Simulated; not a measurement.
# AlRu: a trial structure relaxed, part 2 of 2

Where does this trial cell of AlRu go when cell and atoms are let free?

DFT PBE, scalar-relativistic, plane waves, PAW.

### Step 5. Relaxation on the finer mesh

The end of the coarse run is made exact in the group found at a tolerance of 0.06 Å and reduced to its primitive cell.

The input, input.yaml:

```yaml
crystal:
  lattice:
    - [0.0, 2.76159683, 2.76159683]
    - [2.76159683, 0.0, 2.76159683]
    - [2.76159683, 2.76159683, 0.0]
  atoms:
    - { symbol: Al, position: [0.75, 0.75, 0.75] }
    - { symbol: Ru, position: [0.0, 0.0, 0.0], spin: 0.67 }
basis:
  ecutwfc: 420
kpoints:
  mp_grid: { grid: [18, 18, 18] }
hamiltonian:
  xc: pbe
scf:
  occupations: { method: gaussian, width: 0.1 }
output:
  forces: true
  stress: true
  eigenvalues: true
  populations: true
magnetization:
  spin_polarized: true
relax:
  adjacent_minimum: "off"
  f_tol: 0.01
  max_steps: 80
  cell: { stress_tol: 0.05 }
```

On the command line:

```sh
$ dft run input.yaml --threads 1 --pin off --max-ram 2560MiB --backend cpu --events-out ev --progress --plain --runs-dir out
```

The log of the run, shortened:

```text
Warning: RAYON_NUM_THREADS=1 ignored (pool sized by the plan → 1); use --threads N
[...]
Pseudopotentials: kind: paw
Pseudopotential: Al, paw, valence charge 3, recommended cutoff 420 eV (normal), Al.paw
Pseudopotential: Ru, paw, valence charge 16, recommended cutoff 420 eV (normal), Ru.paw
Functional definition: PBE
[...]
Crystal: 2 atoms, lattice volume = 42.122 Å³
Basis set: ecut = 420 eV, 869 PW (Γ), exchange–correlation on 54×54×54 points (8 copies of the dense FFT grid, shifted against one another)
Bands: 14, of which v1, the nominal top of the filled ones, is band 10 counted from 1 (9 counted from 0)
Symmetry: 24 space group operations
Space group: F-43m (ITA 216), of the structure as read, at distance tolerance 3.5e-5 Å
Magnetic group: BNS 216.74 (UNI 1576), of the structure as read, at distance tolerance 3.5e-5 Å
k-points: 195 of 5832 (time reversal used)
[...]
  P = ⅓ Tr σ = 0.0012 GPa (0.012 kbar)
--- Band table (eV; the first three rows and the last of 390) ---
  k-point 0 ↑: bands = ["-63.1532", "-33.2489", "-33.2489", "-33.2489", "1.5845", "6.3157", "6.3157", "6.3157", "7.4554", "7.4554", "16.6637", "16.6637", "16.6637", "17.5459"]
[...]
--- Relaxed structure (3 steps of the walk, 3 accepted, 1 SCFs on fresh bases) ---
  F+E_penalty+E_count = -6414.02232866 eV   max|allowed force component| = 2.082e-17 eV/Å   (the final SCF, on the basis selected at the relaxed cell)
  cell:  # Å, volume = 42.3419 Å³
    - [-1.2483661480594193e-33, 2.766390583394221, 2.766390583394221]
    - [2.766390583394221, -3.311991821382132e-34, 2.766390583394221]
    - [2.766390583394221, 2.766390583394221, 1.7324264911845008e-33]
  atoms:
    - { symbol: Al, position: [0.75, 0.75, 0.75] }
    - { symbol: Ru, position: [-3.109229260205382e-34, 2.876763521124606e-34, 8.42688304167814e-35] }
--- Löwdin populations: 2 sites ---
  site symbol       q [e]    m [muB]
     0     Al      2.7807    -0.0174
     1     Ru     16.1445     0.7828
  spilling = 0.003937 (of n_electrons = 19.000000)
```

Wall time 4.7 min (1 thread of Intel Xeon at 2.50GHz (Skylake/Cascade Lake), shared host); peak memory 0.57 GiB.

The steps of the relaxation:

| step | energy from step 1 (eV/cell) | largest force component (eV/Å) | pressure (GPa) | volume (Å³) |
| --- | --- | --- | --- | --- |
| 1 | 0.0000 | 0.0000 | 0.38 | 42.12 |
| 2 | -0.0002 | 0.0000 | 0.12 | 42.27 |
| 3 | -0.0002 | 0.0000 | 0.00 | 42.34 |
| 4 | -0.0003 | 0.0000 | 0.00 | 42.34 |

Step 1 is the start. Step 4 repeats the geometry before it on a plane-wave basis chosen anew for that cell, so its energy need not be comparable with the rows above.

Lengths and angles in the start's conventional setting:

|  | before | after | change |
| --- | --- | --- | --- |
| a (Å) | 5.523 | 5.533 | +0.2 % |
| b (Å) | 5.523 | 5.533 | +0.2 % |
| c (Å) | 5.523 | 5.533 | +0.2 % |
| volume (Å³/atom) | 21.06 | 21.17 | +0.5 % |
| shortest distance (Å) | 2.392 | 2.396 | +0.2 % |
| space group (0.01 Å) | F-43m | F-43m | same |

The run keeps the 24 symmetry operations of the start, so it could not have lowered the symmetry.

By site:

```tsv
atom	moment in the atom's sphere (μB)	Löwdin electrons
Al1	0.00	2.78
Ru2	0.62	16.14
```

### Step 6. A run with other settings

The input, input.yaml:

```yaml
crystal:
  lattice:
    - [0.0, 2.7663905834, 2.7663905834]
    - [2.7663905834, 0.0, 2.7663905834]
    - [2.7663905834, 2.7663905834, 0.0]
  atoms:
    - { symbol: Al, position: [0.75, 0.75, 0.75] }
    - { symbol: Ru, position: [0.0, 0.0, 0.0], spin: 0.67 }
basis:
  ecutwfc: 420
kpoints:
  mp_grid: { grid: [18, 18, 18] }
hamiltonian:
  xc: pbe
  hubbard: { sites: [{ species: Ru, l: d, u_eff: -5.0 }] }
scf:
  occupations: { method: gaussian, width: 0.1 }
  max_iter: 50
output:
  forces: true
  eigenvalues: true
  stress: true
magnetization:
  spin_polarized: true
```

On the command line:

```sh
$ dft run input.yaml --threads 1 --pin off --max-ram 2560MiB --backend cpu --events-out ev --progress --plain --runs-dir out
```

The log of the run, shortened:

```text
Warning: RAYON_NUM_THREADS=1 ignored (pool sized by the plan → 1); use --threads N
Al: projections on atomic orbitals take those of the free atom [Ne] 3s2 3p1, of charge +0.00 (hamiltonian.pseudopotentials.projection_atoms); the dataset's partial waves leave at most 3.3e-8 of an orbital's norm unspanned inside its sphere
Ru: projections on atomic orbitals take those of the free atom [Ar 3d10] 4s2 4p6 4d7 5s1, of charge +0.00 (hamiltonian.pseudopotentials.projection_atoms); the dataset's partial waves leave at most 8.1e-6 of an orbital's norm unspanned inside its sphere
[...]
[... 4 set-up lines as earlier in the session ...]
[...]
Crystal: 2 atoms, lattice volume = 42.342 Å³
Basis set: ecut = 420 eV, 869 PW (Γ), exchange–correlation on 54×54×54 points (8 copies of the dense FFT grid, shifted against one another)
[...]
WARN: the starting moments were not kept: the SCF closed with an absolute magnetisation of 1.2e-6 μB, where they sum to 0.67 μB in size (1 site). That is at most 0.1 of that sum. Measured as dr2_m measures the in/out step, that magnetisation stands 4.9e-13 eV from none, at or under the [...]
SCF converged after 18 iterations
Magnetization: 0.0000 μB (9.5000 up, 9.5000 down)
Absolute magnetization: 0.0000 μB (∫|ρ↑−ρ↓|, with the PAW one-centre terms)
Spin contamination: 0.0000 ħ² per cell (⟨S²⟩ above its minimum at these occupations)
Per-site moments (μB) at R_I (Å): [(1.0098484656738327e-7, 0.9882528653309621), (7.910645708138939e-7, 0.9882528653309621)]
Free energy (F): -6418.602579 eV
[...]
E sigma→0 (E₀):  -6418.584028 eV
Entropy (-TS):   -0.037102 eV (-18.551 meV/atom)
Fermi energy:    8.671164 eV
[...]
--- Forces (eV/Å), atoms counted from 1 ---
  atom   1  Al    -0.00000000     0.00000000    -0.00000000
  atom   2  Ru    -0.00000000     0.00000000     0.00000000
[...]
--- Stress (GPa, compression-positive) ---
        3.508563       0.000000       0.000000
        0.000000       3.508563       0.000000
       -0.000000       0.000000       3.508563
  P = ⅓ Tr σ = 3.5086 GPa (35.086 kbar)
--- Band table (eV; the first three rows and the last of 390) ---
  k-point 0 ↑: bands = ["-63.8448", "-33.8705", "-33.8705", "-33.8705", "1.6392", "7.0649", "7.0649", "7.0649", "8.3346", "8.3346", "16.7287", "16.7287", "16.7287", "17.6097"]
[...]
Occupation matrices written to <dir>
```

It took 82 s on 1 thread of Intel Xeon at 2.50GHz (Skylake/Cascade Lake), shared host; peak memory 0.59 GiB.

### Step 7. A look at that input

This run ends as converged, with warnings (seeded moment not kept). Its log warns: «the starting moments were not kept: the SCF closed with an absolute magnetisation of 1.2e-6 μB, where they sum to 0.67 μB in size (1 site) ...»

In the input, hamiltonian.hubbard.sites is [{species: Ru, l: d, u_eff: -5.0}]. The U is negative: it rewards fractional occupations of the shell, where a positive U penalises them, and shifts its filled levels up and its empty ones down.

To undo it: delete hamiltonian.hubbard.sites.

```tsv
run	ending	energy change	pressure (GPa)	gap (eV)	abs. moment (μB)	force (eV/Å)	cycles	time
step 5	converged	0	0.0	0.00	0.81	0.00	-	4.7 min
altered	converged	-2.29 eV/atom (Hubbard term changed: no physical gain or loss)	3.5	0.00	0.00	0.00	18	82 s
```

Changing the Hubbard U moves the energy by -2.29 eV/atom, and the pressure goes from 0.0 to 3.5 GPa and the absolute moment goes from 0.81 to 0.00 μB. The U term adds an energy of its own, so the shift says nothing about which run is better.

### Step 8. Outcome

The summary covers parts 1 to 2. Changes of volume or cell count from the first structure of part 1.

| quantity | value |
| --- | --- |
| symmetry at the end (tolerance 0.05 Å) | space group F-43m (No. 216) |
| conventional cell | a = 5.533 Å, b = 5.533 Å, c = 5.533 Å, α = 90.00°, β = 90.00°, γ = 90.00° |
| volume | 21.17 Å³/atom |
| energy over the elements | +1.09 eV/atom |
| gap on the mesh | none (metal) |
| total moment | 0.77 μB/cell |

**Reading.** The space group F-43m (No. 216) is kept, and the volume per atom grows by 73.1 % from the first guess. The formation energy is positive, so the separate elements lie lower. No finished test with a distortion of lower symmetry is shown, so the end may be a saddle point. Other magnetic orders were not searched.
